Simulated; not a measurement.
# ZrVTe3: a trial structure relaxed

Where does this trial cell of ZrVTe3 go when cell and atoms are let free?

Program: an electronic-structure code. Level of theory: DFT PBE, scalar-relativistic, plane waves, PAW. These are calculated values, not measurements.

## (1) The system as given

It takes space group Pm-3m (No. 221, cubic). The conventional cell has a = 4.775 Å, b = 4.775 Å, c = 4.775 Å, α = 90.00°, β = 90.00°, γ = 90.00°. Around Zr (site symmetry m-3m) lie 12 Te at 3.38 Å. V (site symmetry m-3m) has 6 Te at 2.39 Å as nearest neighbours. Around Te (site symmetry 4/mmm) lie 2 V at 2.39 Å and 4 Zr at 3.38 Å and 8 Te at 3.38 Å.

As a file:

```cif
data_structure
_symmetry_space_group_name_H-M 'P 1'
_symmetry_Int_Tables_number 1
_cell_length_a 4.7749
_cell_length_b 4.7749
_cell_length_c 4.7749
_cell_angle_alpha 90.000
_cell_angle_beta 90.000
_cell_angle_gamma 90.000
_cell_volume 108.87
loop_
_atom_site_label
_atom_site_type_symbol
_atom_site_fract_x
_atom_site_fract_y
_atom_site_fract_z
_atom_site_occupancy
Zr1 Zr 0.50000 0.50000 0.50000 1
V1 V 0.00000 0.00000 0.00000 1
Te1 Te 0.50000 0.00000 0.00000 1
Te2 Te 0.00000 0.50000 0.00000 1
Te3 Te 0.00000 0.00000 0.50000 1
```

A structure generator made this guess: species swapped into a database cell of SrVO3 (Pm-3m, No. 221), with Zr on the Sr sites and Te on the O sites. Lengths come from tabulated atomic sizes and are only a guess.

## (2) A first look at the guess

Contents of input.yaml:

```yaml
crystal:
  lattice:
    - [4.77491127, 0.0, 0.0]
    - [0.0, 4.77491127, 0.0]
    - [0.0, 0.0, 4.77491127]
  atoms:
    - { symbol: Zr, position: [0.5, 0.5, 0.5] }
    - { symbol: V, position: [0.0, 0.0, 0.0], spin: 2.0 }
    - { symbol: Te, position: [0.5, 0.0, 0.0] }
    - { symbol: Te, position: [0.0, 0.5, 0.0] }
    - { symbol: Te, position: [0.0, 0.0, 0.5] }
basis:
  ecutwfc: 420
kpoints:
  mp_grid: { grid: [4, 4, 4] }
hamiltonian:
  xc: pbe
scf:
  occupations: { method: gaussian, width: 0.1 }
  lower_state_search: "off"
output:
  forces: true
  stress: true
  eigenvalues: true
  populations: true
magnetization:
  spin_polarized: true
```

Run with:

```console
> dft run input.yaml --threads 1 --pin off --max-ram 2560MiB --backend cpu --events-out ev --progress --plain --runs-dir out
```

Output, cut to the lines that bear on the results:

```text
[...]
SCF converged after 17 iterations
Magnetization: 2.9740 μB (37.9870 up, 35.0130 down)
Absolute magnetization: 3.3402 μB (∫|ρ↑−ρ↓|, with the PAW one-centre terms)
Spin contamination: 0.0745 ħ² per cell (⟨S²⟩ above its minimum at these occupations)
Per-site moments (μB) at R_I (Å): [(1.1553100047425218, 1.392753507164691), (1.2532112695694648, 0.9848254494375), (-0.03482008186824158, 0.9848254494375), (-0.03482008186824157, 0.9848254494375), (-0.034820081868241315, 0.9848254494375)]
Free energy (F): -28032.664604 eV
[...]
E sigma→0 (E₀):  -28032.657406 eV
Entropy (-TS):   -0.014397 eV (-2.879 meV/atom)
Fermi energy:    14.964681 eV
[...]
--- Forces (eV/Å), atoms counted from 1 ---
  atom   1  Zr     0.00000000    -0.00000000    -0.00000000
  atom   2  V     -0.00000000     0.00000000    -0.00000000
  atom   3  Te     0.00000000    -0.00000000    -0.00000000
  atom   4  Te     0.00000000     0.00000000    -0.00000000
  atom   5  Te     0.00000000     0.00000000    -0.00000000
[...]
--- Stress (GPa, compression-positive) ---
       25.682173       0.000000       0.000000
       -0.000000      25.682173       0.000000
        0.000000       0.000000      25.682173
  P = ⅓ Tr σ = 25.6822 GPa (256.822 kbar)
--- Band table (eV; the first three rows and the last of 20) ---
[...]
--- Löwdin populations: 5 sites ---
  site symbol       q [e]    m [muB]
     0     Zr     11.6961     1.6346
     1      V     12.9868     1.5774
     2     Te     15.9695    -0.1090
     3     Te     15.9695    -0.1090
     4     Te     15.9695    -0.1090
  spilling = 0.005598 (of n_electrons = 73.000000)
```

It took 9.7 s on 1 thread of Intel Xeon Platinum 8259CL at 2.50GHz (Skylake/Cascade Lake), shared host; peak memory 0.5 GiB.

Per atom:

```tsv
atom	moment in the atom's sphere (μB)	Löwdin electrons
Zr1	1.16	11.70
V2	1.25	12.99
Te3	-0.03	15.97
Te4	-0.03	15.97
Te5	-0.03	15.97
```

The Löwdin counts miss 0.41 of the 73 electrons, which the atomic orbitals do not span, so they are no charges.

The probe gives pressure 25.7 GPa, largest force 0.00 eV/Å, gap on this mesh none (metal). A guess like this is first relaxed loosely on the coarse mesh.

## (3) Coarse relaxation

Edit input.yaml of step 2 so:

```diff
@@ -27 +27,6 @@
   spin_polarized: true
+relax:
+  adjacent_minimum: "off"
+  f_tol: 0.04
+  max_steps: 70
+  cell: { stress_tol: 0.4 }
```

Run with:

```console
> dft run input.yaml --threads 1 --pin off --max-ram 2560MiB --backend cpu --events-out ev --progress --plain --runs-dir out
```

Output:

```text
Warning: RAYON_NUM_THREADS=1 ignored (pool sized by the plan → 1); use --threads N
Engine: dft, x86_64-unknown-linux-gnu
Pseudopotentials: kind: paw
Pseudopotential: Zr, paw, valence charge 12, recommended cutoff 420 eV (normal), Zr.paw
Pseudopotential: V, paw, valence charge 13, recommended cutoff 420 eV (normal), V.paw
Pseudopotential: Te, paw, valence charge 16, recommended cutoff 420 eV (normal), Te.paw
Functional definition: PBE
  parameter kappa = 0.804
  parameter beta = 0.06672455060314922
  exchange = pbe_x(kappa = kappa, mu = beta*pi^2/3)
  correlation = pbe_c(beta = beta)
Crystal: 5 atoms, lattice volume = 108.867 Å³
Basis set: ecut = 420 eV, 2103 PW (Γ), exchange–correlation on 64×64×64 points (8 copies of the dense FFT grid, shifted against one another)
Bands: 45, of which v1, the nominal top of the filled ones, is band 37 counted from 1 (36 counted from 0)
Symmetry: 48 space group operations
Space group: Pm-3m (ITA 221), of the structure as read, at distance tolerance 4.8e-5 Å
Magnetic group: BNS 221.92 (UNI 1594), of the structure as read, at distance tolerance 4.8e-5 Å
k-points: 10 of 64
Non-local potential: Zr, projectors of the file, l = 0: 3, l = 1: 2, l = 2: 2, l = 3: 2
Non-local potential: V, projectors of the file, l = 0: 3, l = 1: 2, l = 2: 3, l = 3: 1
Non-local potential: Te, projectors of the file, l = 0: 2, l = 1: 2, l = 2: 2, l = 3: 2
PAW form: soft (Blöchl's): semilocal exchange-correlation on the pseudo side does not see the compensation charge
PAW one-centre angular grid: Zr, 590 points (default); XC on 64 Gauss nodes
PAW one-centre angular grid: V, 590 points (default); XC on 64 Gauss nodes
PAW one-centre angular grid: Te, 590 points (default); XC on 64 Gauss nodes
Initial density: superposition of atomic densities (chi_scale 0.1, normalization cell, long waves kept (reshape's long-wave potential 0.00 eV rms))
Starting moments: Σ|m| = 2 μB on 1 of 5 sites
Initial wavefunctions: pseudopotential atomic-orbital guess
Functional: x = pbe(κ = 0.804, μ = 0.2195149727645171), c = pbe(β = 0.06672455060314922)
SCF iter   1: F=—  HF=-28033.878339 eV  |F-HF|=—  |Δ(HF+E_count)|=         —  Δρ=5.12e-2 (↑3.72e-2 ↓5.12e-2)  dr2=1.62e1  dr2_m=1.53e-1  M=2.154 μB ∫|m|=2.261 μB  β_m=0.30  ethr=3.10e-3  ⟨swp⟩=7.5  Hψ=3423  notcnv=0
preconditioner: auto → Kerker (q_TF=auto, 2.552 Å⁻¹)  [metal: Δε(μ)=0.012 eV  Ē_g=6.625 eV  σ=0.100 eV  W_gap=0.07  n_scr=26 (ndim 8)  ℏωp=18.5 eV  f_vac=0.000  D(μ)=5.25/eV (n_scr^D=56)]
spin=Collinear: Kerker preconditioning applied to the charge; magnetization (m = ρ↑ − ρ↓) channel mixes plain (no charge-response kernel on spin).
SCF iter   2: F=—  HF=-28033.073417 eV  |F-HF|=—  |Δ(HF+E_count)|=   8.05e-1  Δρ=5.94e-2 (↑5.94e-2 ↓1.57e-2)  dr2=5.51e0  dr2_m=9.18e-1  M=1.258 μB ∫|m|=1.439 μB  β_m=0.30  ethr=3.10e-3  ⟨swp⟩=3.2  Hψ=1815  notcnv=0  defer=26
SCF iter   3: F=—  HF=-28032.751865 eV  |F-HF|=—  |Δ(HF+E_count)|=   3.22e-1  Δρ=1.51e-2 (↑1.45e-2 ↓1.51e-2)  dr2=1.29e0  dr2_m=9.46e-2  M=1.972 μB ∫|m|=2.076 μB  β_m=0.30  ethr=3.10e-3  ⟨swp⟩=2.5  Hψ=1253  notcnv=0  defer=29
SCF iter   4: F=—  HF=-28032.574017 eV  |F-HF|=—  |Δ(HF+E_count)|=   1.78e-1  Δρ=9.59e-3 (↑9.40e-3 ↓9.59e-3)  dr2=2.75e-1  dr2_m=6.63e-2  M=2.017 μB ∫|m|=2.115 μB  β_m=0.30  ethr=1.76e-3  ⟨swp⟩=2.0  Hψ=1089  notcnv=0  defer=35
SCF iter   5: F=—  HF=-28032.549995 eV  |F-HF|=—  |Δ(HF+E_count)|=   2.40e-2  Δρ=9.54e-3 (↑9.54e-3 ↓6.61e-3)  dr2=4.40e-2  dr2_m=5.93e-2  M=2.040 μB ∫|m|=2.145 μB  β_m=0.30  ethr=3.77e-4  ⟨swp⟩=2.1  Hψ=1343  notcnv=0  defer=37
SCF iter   6: F=—  HF=-28032.566312 eV  |F-HF|=—  |Δ(HF+E_count)|=   1.63e-2  Δρ=5.99e-3 (↑5.99e-3 ↓5.68e-3)  dr2=3.68e-3  dr2_m=3.32e-2  M=2.177 μB ∫|m|=2.290 μB  β_m=1.00  ethr=6.03e-5  ⟨swp⟩=1.9  Hψ=1099  notcnv=0  defer=37
SCF iter   7: F=—  HF=-28032.609848 eV  |F-HF|=—  |Δ(HF+E_count)|=   4.35e-2  Δρ=3.85e-3 (↑3.85e-3 ↓2.90e-3)  dr2=6.48e-3  dr2_m=1.06e-2  M=2.480 μB ∫|m|=2.647 μB  β_m=1.00  ethr=5.04e-6  ⟨swp⟩=2.1  Hψ=1653  notcnv=0  defer=37
SCF iter   8: F=—  HF=-28032.636015 eV  |F-HF|=—  |Δ(HF+E_count)|=   2.62e-2  Δρ=2.79e-3 (↑2.31e-3 ↓2.79e-3)  dr2=6.06e-3  dr2_m=5.66e-3  M=2.707 μB ∫|m|=2.923 μB  β_m=1.00  ethr=5.04e-6  ⟨swp⟩=2.2  Hψ=1771  notcnv=0  defer=32
SCF iter   9: F=—  HF=-28032.650765 eV  |F-HF|=—  |Δ(HF+E_count)|=   1.48e-2  Δρ=2.20e-3 (↑2.20e-3 ↓1.63e-3)  dr2=2.63e-3  dr2_m=3.27e-3  M=2.851 μB ∫|m|=3.122 μB  β_m=1.00  ethr=5.04e-6  ⟨swp⟩=2.0  Hψ=1625  notcnv=0  defer=32
SCF iter  10: F=—  HF=-28032.658420 eV  |F-HF|=—  |Δ(HF+E_count)|=   7.66e-3  Δρ=1.06e-3 (↑7.67e-4 ↓1.06e-3)  dr2=5.22e-4  dr2_m=7.37e-4  M=2.921 μB ∫|m|=3.227 μB  β_m=0.30  ethr=3.60e-6  ⟨swp⟩=2.0  Hψ=1423  notcnv=0  defer=30
Mixer restart at iter 10: flushing history
spin-set hold released at iteration 10 (site moments contracting): the magnetisation degrees of freedom join the quasi-Newton model from the next iteration; the mixer history was flushed
SCF iter  11: F=—  HF=-28032.660794 eV  |F-HF|=—  |Δ(HF+E_count)|=   2.37e-3  Δρ=8.80e-4 (↑7.88e-4 ↓8.80e-4)  dr2=2.71e-4  dr2_m=6.23e-4  M=2.933 μB ∫|m|=3.248 μB  β_m=0.65  ethr=7.15e-7  ⟨swp⟩=2.0  Hψ=1238  notcnv=0  defer=30
SCF iter  12: F=—  HF=-28032.664495 eV  |F-HF|=—  |Δ(HF+E_count)|=   3.70e-3  Δρ=1.00e-3 (↑1.00e-3 ↓3.66e-4)  dr2=2.36e-3  dr2_m=2.18e-4  M=2.968 μB ∫|m|=3.308 μB  β_m=0.56  ethr=3.71e-7  ⟨swp⟩=2.1  Hψ=1616  notcnv=0  defer=30
SCF iter  13: F=—  HF=-28032.664487 eV  |F-HF|=—  |Δ(HF+E_count)|=   8.62e-6  Δρ=5.26e-4 (↑5.26e-4 ↓2.55e-4)  dr2=6.79e-4  dr2_m=8.83e-5  M=2.966 μB ∫|m|=3.314 μB  β_m=0.54  ethr=3.71e-7  ⟨swp⟩=2.1  Hψ=1618  notcnv=0  defer=30
SCF iter  14: F=—  HF=-28032.664561 eV  |F-HF|=—  |Δ(HF+E_count)|=   7.38e-5  Δρ=1.72e-4 (↑1.72e-4 ↓1.09e-4)  dr2=3.39e-5  dr2_m=1.77e-5  M=2.971 μB ∫|m|=3.323 μB  β_m=0.77  ethr=3.71e-7  ⟨swp⟩=1.9  Hψ=1042  notcnv=0  defer=30
SCF iter  15: F=—  HF=-28032.664602 eV  |F-HF|=—  |Δ(HF+E_count)|=   4.18e-5  Δρ=4.75e-5 (↑4.75e-5 ↓2.67e-5)  dr2=4.57e-6  dr2_m=1.02e-6  M=2.973 μB ∫|m|=3.331 μB  β_m=0.89  ethr=4.65e-8  ⟨swp⟩=2.0  Hψ=1291  notcnv=0  defer=30
SCF iter  16: F=—  HF=-28032.664604 eV  |F-HF|=—  |Δ(HF+E_count)|=   1.94e-6  Δρ=1.42e-5 (↑1.42e-5 ↓5.14e-6)  dr2=6.15e-7  dr2_m=3.36e-8  M=2.974 μB ∫|m|=3.333 μB  β_m=0.94  ethr=6.26e-9  ⟨swp⟩=2.0  Hψ=1159  notcnv=0  defer=30
SCF iter  17: F=-28032.664604 eV  HF=-28032.664604 eV  |F-HF|=8.09e-9  |Δ(HF+E_count)|=   1.87e-8  Δρ=1.69e-6 (↑1.69e-6 ↓9.21e-7)  dr2=1.23e-8  dr2_m=3.41e-10  M=2.974 μB ∫|m|=3.333 μB  ethr=1.37e-10  ⟨swp⟩=8.3  Hψ=3590  notcnv=0
SCF 1 converged in 17 iterations: F = -28032.664604 eV  dr2 = 1.23e-8
relax step   1: F+E_penalty+E_count = -28032.66460439 eV  Δ(F+E_penalty+E_count) = +0.000e0 eV  max|allowed force component| = 3.489e-29 eV/Å  Δτ_max = 0.0000 Å  P = +25.682 GPa  Ω = 108.867 Å³  (17 SCF iters, dr2 threshold 1.00e-7 eV, accepted)
[... from here on, the SCF cycles and remarks between the steps are left out ...]
relax step   2: F+E_penalty+E_count = -28034.31462687 eV  Δ(F+E_penalty+E_count) = -1.650e0 eV  max|allowed force component| = 1.608e-29 eV/Å  Δτ_max = 0.0000 Å  P = +8.152 GPa  Ω = 125.578 Å³  energy of the carried Pulay correction = -4.625e-3 eV  (11 SCF iters, dr2 threshold 5.00e-7 eV, accepted)
relax step   3: F+E_penalty+E_count = -28034.61929679 eV  Δ(F+E_penalty+E_count) = -3.047e-1 eV  max|allowed force component| = 3.755e-29 eV/Å  Δτ_max = 0.0000 Å  P = +2.493 GPa  Ω = 135.208 Å³  energy of the carried Pulay correction = -7.005e-3 eV  (12 SCF iters, dr2 threshold 5.00e-7 eV, accepted)
relax step   4: F+E_penalty+E_count = -28034.65998976 eV  Δ(F+E_penalty+E_count) = -4.069e-2 eV  max|allowed force component| = 1.118e-29 eV/Å  Δτ_max = 0.0000 Å  P = +0.379 GPa  Ω = 139.932 Å³  energy of the carried Pulay correction = -8.106e-3 eV  (8 SCF iters, dr2 threshold 5.00e-7 eV, accepted)
relax step   5: F+E_penalty+E_count = -28034.67578393 eV  Δ(F+E_penalty+E_count) = -1.579e-2 eV  max|allowed force component| = 9.282e-30 eV/Å  Δτ_max = 0.0000 Å  P = +0.576 GPa  Ω = 139.932 Å³  stress off target by 5.76e-1 GPa  SCF on the basis re-selected at this cell (its energy is not comparable with the rows above)  (8 SCF iters)
relax step   6: F+E_penalty+E_count = -28034.67815084 eV  Δ(F+E_penalty+E_count) = -2.367e-3 eV  max|allowed force component| = 7.179e-30 eV/Å  Δτ_max = 0.0000 Å  P = +0.011 GPa  Ω = 141.375 Å³  energy of the carried Pulay correction = -2.647e-4 eV  (7 SCF iters, dr2 threshold 5.00e-7 eV, accepted)
relax step   7: F+E_penalty+E_count = -28034.67845669 eV  Δ(F+E_penalty+E_count) = -3.058e-4 eV  max|allowed force component| = 3.839e-30 eV/Å  Δτ_max = 0.0000 Å  P = +0.008 GPa  Ω = 141.375 Å³  stress off target by 8.28e-3 GPa  SCF on the basis re-selected at this cell (its energy is not comparable with the rows above)  (6 SCF iters)
basis re-selected at this cell: Δ(F+E_penalty+E_count) = -3.058e-4 eV, ΔP = -0.003 GPa vs the last step (what re-selecting the basis moved, of the pressure what is left beyond the Pulay correction that the steps carried, after the strain that the cell walked since its last selection, with what the two solves' SCF thresholds leave and, on support functions, any second-order correction that the steps lacked; it is no measure of the basis error at this ecutwfc). This SCF's stress stands 8.28e-3 GPa from its target on what of the cell is left free (relax.cell.stress_tol is 4.00e-1 GPa) and its largest allowed force component is 3.84e-30 eV/Å (relax.f_tol is 4.00e-2 eV/Å): within both
SCF converged after 6 iterations
Magnetization: 3.3306 μB (38.1653 up, 34.8347 down)
Absolute magnetization: 4.3186 μB (∫|ρ↑−ρ↓|, with the PAW one-centre terms)
Spin contamination: 0.1912 ħ² per cell (⟨S²⟩ above its minimum at these occupations)
Per-site moments (μB) at R_I (Å): [(1.4068361597733576, 1.5194985047095877), (1.7590237463940421, 1.0744476966829686), (-0.10502264128322618, 1.0744476966829686), (-0.10502264128322622, 1.0744476966829686), (-0.10502264128322616, 1.0744476966829686)]
Free energy (F): -28034.678457 eV
Harris-Foulkes:  -28034.678457 eV  (|F-HF|=3.64e-11)
Internal energy: -28034.660227 eV  (E = F + TS)
E sigma→0 (E₀):  -28034.669342 eV
Entropy (-TS):   -0.018229 eV (-3.646 meV/atom)
Fermi energy:    10.475113 eV
--- Per-component energies (eV) ---
  E_band       = -1086.335643
  E_kinetic    = 1207.283091
  E_local      = -6121.269561  (includes V_loc(G=0)·N_el)
  E_nonlocal   = -889.579569
  E_hartree    = 3403.055840
  E_xc         = -661.811085
  E_vxc        = -664.610751  (∫ρ·V_xc dr)
  E_paw        = -18058.023440  (= ΣΔE_a)
  E_vpaw       = -1424.271623  (= ΣTr[D̂ρ^β])
  E_aug_tail   = -0.000226  (compensation charges beyond the density's cutoff)
  E_ewald      = -6914.315276
  E_smearing   = -0.018229  (= −TS)
  E_closure    = 0.000000  (closes the sum)
  Σ components = -28034.678457   (vs F -28034.678457, Δ=0.00e0)
--- Forces (eV/Å), atoms counted from 1 ---
  atom   1  Zr     0.00000000     0.00000000    -0.00000000
  atom   2  V      0.00000000     0.00000000     0.00000000
  atom   3  Te    -0.00000000    -0.00000000     0.00000000
  atom   4  Te    -0.00000000     0.00000000     0.00000000
  atom   5  Te     0.00000000    -0.00000000     0.00000000
  max |Σ_I F_I| component: 2.10e-30 eV/Å
--- Stress (GPa, compression-positive) ---
        0.008278      -0.000000       0.000000
       -0.000000       0.008278       0.000000
        0.000000       0.000000       0.008278
  P = ⅓ Tr σ = 0.0083 GPa (0.083 kbar)
--- Band table (eV; the first three rows and the last of 20) ---
  k-point 0 ↑: bands = ["-54.3964", "-40.1821", "-28.3113", "-28.3113", "-28.3113", "-26.3744", "-26.3744", "-26.3724", "-26.3724", "-26.3724", "-26.3657", "-26.3655", "-26.3600", "-26.3600", "-26.3489", "-26.3489", "-26.3489", "-26.3304", "-26.3304", "-26.3304", "-18.1978", "-18.1978", "-18.1978", "-2.2058", "-0.0287", "-0.0287", "5.9562", "5.9562", "5.9562", "9.1368", "9.1368", "9.1368", "9.3344", "9.3344", "9.3344", "9.8445", "9.8799", "9.8799", "10.3691", "10.3691", "10.3691", "10.5033", "10.5033", "10.5033", "11.1175"]
[... 3 lines left out ...]
--- Relaxed structure (5 steps of the walk, 5 accepted, 2 SCFs on fresh bases) ---
  F+E_penalty+E_count = -28034.67845669 eV   max|allowed force component| = 3.839e-30 eV/Å   (the final SCF, on the basis selected at the relaxed cell)
  cell:  # Å, volume = 141.3754 Å³
    - [5.209443377856817, 1.1545548781196397e-33, 1.2839532962581571e-33]
    - [1.1545548781196397e-33, 5.209443377856817, 2.5679065925163143e-34]
    - [4.879022525780997e-33, 2.5679065925163143e-34, 5.209443377856817]
  atoms:
    - { symbol: Zr, position: [0.5, 0.5, 0.5] }
    - { symbol: V, position: [-2.3024197681812943e-35, -2.4473713775946124e-36, -1.512538533783907e-36] }
    - { symbol: Te, position: [0.5, -1.173792924722829e-36, -1.0923889411108134e-36] }
    - { symbol: Te, position: [-1.6721953790710906e-35, 0.5, -1.0923889411138817e-36] }
    - { symbol: Te, position: [-1.672195379077501e-35, -2.6443164991996744e-36, 0.5] }
--- Löwdin populations: 5 sites ---
  site symbol       q [e]    m [muB]
     0     Zr     11.4361     1.8518
     1      V     12.5939     2.1259
     2     Te     16.2256    -0.2396
     3     Te     16.2256    -0.2396
     4     Te     16.2256    -0.2396
  spilling = 0.004018 (of n_electrons = 73.000000)
```

Wall time 59 s (1 thread of Intel Xeon Platinum 8259CL at 2.50GHz (Skylake/Cascade Lake), shared host); peak memory 0.57 GiB.

Step by step:

```csv
step,E - E(step 1) (eV/cell),largest force component (eV/Å),pressure (GPa),volume (Å³)
1,0.0000,0.0000,25.68,108.87
2,-1.6500,0.0000,8.15,125.58
3,-1.9547,0.0000,2.49,135.21
4,-1.9954,0.0000,0.38,139.93
5,-2.0112,0.0000,0.58,139.93
6,-2.0135,0.0000,0.01,141.38
7,-2.0139,0.0000,0.01,141.38
```

Step 1 is the start. Steps 5, 7 each repeat the geometry before them on a plane-wave basis chosen anew, so the energy can jump there without any move.

|  | before | after | change |
| --- | --- | --- | --- |
| a (Å) | 4.775 | 5.209 | +9.1 % |
| b (Å) | 4.775 | 5.209 | +9.1 % |
| c (Å) | 4.775 | 5.209 | +9.1 % |
| volume (Å³/atom) | 21.77 | 28.28 | +29.9 % |
| shortest distance (Å) | 2.387 | 2.605 | +9.1 % |
| space group (0.01 Å) | Pm-3m | Pm-3m | same |

The run keeps the 48 symmetry operations of the start, so it could not have lowered the symmetry.

Per atom:

```tsv
atom	moment in the atom's sphere (μB)	Löwdin electrons
Zr1	1.41	11.44
V2	1.76	12.59
Te3	-0.11	16.23
Te4	-0.11	16.23
Te5	-0.11	16.23
```

The Löwdin counts miss 0.29 of the 73 electrons, which the atomic orbitals do not span, so they are no charges.

(Part 1 of 2 ends here.)
